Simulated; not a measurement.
**PtCl+ (singlet): the correlation ladder, def2-SVP**

One table from this session's results is given with a row withheld; the runs are named, their logs left out.

Computed with an electronic-structure code, Gaussian basis. Level: def2-SVP, core rule «outside noble gas», up to 9 orbitals frozen.

Plan: UHF; CCSD(T) on RHF; CCSD(T) on UHF; CISD; CCSDT(Q) on RHF; CCSDT(Q) on UHF; CASSCF and MRCISD+Q, 16 electrons in 10 orbitals; CASSCF and NEVPT4(SD), 16 electrons in 10 orbitals; CASSCF and NEVPT2, 16 electrons in 10 orbitals.

12 further runs of the same task are left out: 5 that didn't finish, 7 set aside as unsound or not needed.

### The system

The geometry is a PBE0/def2-TZVP stationary point (not a proven minimum) of the parent state, kept for this charge and spin. No spin-orbit coupling is included. Elements past krypton take def2 core potentials.

2 atoms, charge 1, spin multiplicity 1.

Atoms are counted from 1 here; the program's logs count them from 0.

Bond lengths: Pt1–Cl2 2.130 Å.

Set-up of the first run:

in.yaml

```yaml
crystal:
  periodic: [false, false, false]
  atoms:
    - {symbol: Pt, position_ang: [0.000000, 0.000000, 0.000000]}
    - {symbol: Cl, position_ang: [0.000000, 0.000000, 2.130400]}
basis:
  gaussian: {orbitals: def2-SVP}
total_charge: 1
magnetization: {spin_polarized: true, initial_magnetization: 0}
hamiltonian: {xc: hf}
output: {orbitals: {seedname: orbitals}}
```

Started as:

```bash
> dft run in.yaml --threads 1 --pin off --events-out ev --progress --plain --max-ram 2393MiB
```

Among the steps run: UHF; CCSD(T) on RHF; CCSD(T) on UHF; CISD; CCSDT(Q) on RHF; CCSDT(Q) on UHF; CASSCF and MRCISD+Q, 16 electrons in 10 orbitals; CASSCF and NEVPT4(SD), 16 electrons in 10 orbitals; CASSCF and NEVPT2, 16 electrons in 10 orbitals.

One table of the session follows, with a row left open; its other results are not shown here.

| method | from RCCSDT(Q) (meV) |
| --- | --- |
| RHF | +9910.8 |
| UHF | +9366.3 |
| RMP2 | +952.0 |
| UMP2 | +644.6 |
| CISD | +1413.0 |
| RCCSD | +440.3 |
| UCCSD | +84.1 |
| RCCSD(T) | +98.1 |
| UCCSD(T) | -204.4 |
| RCCSDT | +40.3 |
| UCCSDT | -309.9 |
| RCCSDT(Q) | 0 |
| UCCSDT(Q) | -369.6 |
| CASSCF valence | +8570.8 |
| NEVPT2 valence | ? |
| NEVPT4(SD) valence | +140.3 |
| MRCISD valence | +824.3 |
| MRCISD+Q valence | +116.7 |

Q: Estimate the row for NEVPT2 valence from the others.

As computed: from RCCSDT(Q) (meV): +1357.4. In the column «from RCCSDT(Q) (meV)» it lies between RMP2 (+952.0) and CISD (+1413.0).

The program flags UCCSD(T), UCCSDT(Q) as in doubt (see the logs), so those rows may rest on another solution; read them beside their warnings.

Caveats from the session: The determinant is far from a pure spin state, so its energy mixes those of several spin states (harmless only where they are near-degenerate, as at dissociation). The program flags UCCSD(T), UCCSDT(Q) as in doubt, so those rows may rest on another solution; read them beside their warnings. Warnings: restricted reference is unstable; spin contamination; large T1 diagnostic. Restricted and unrestricted rows rest on different reference determinants; where their highest levels disagree by more than a few hundredths of an eV, they describe different states and don't form one ladder. Warnings in the runs' records: large orbital response.

Run times: 9 timed runs behind this (inputs of 2 atoms) needed 3.7 s to 3.5 min of wall time each (median 7.5 s), on one thread of Arm Neoverse V1. Of these: CCSD(T)/def2-SVP (2 runs), 5.5 to 56 s each; CCSDT(Q)/def2-SVP (2 runs), 28 s to 3.5 min each. Each time covers all that its run computed. The hosts were shared, and the program was a development build.
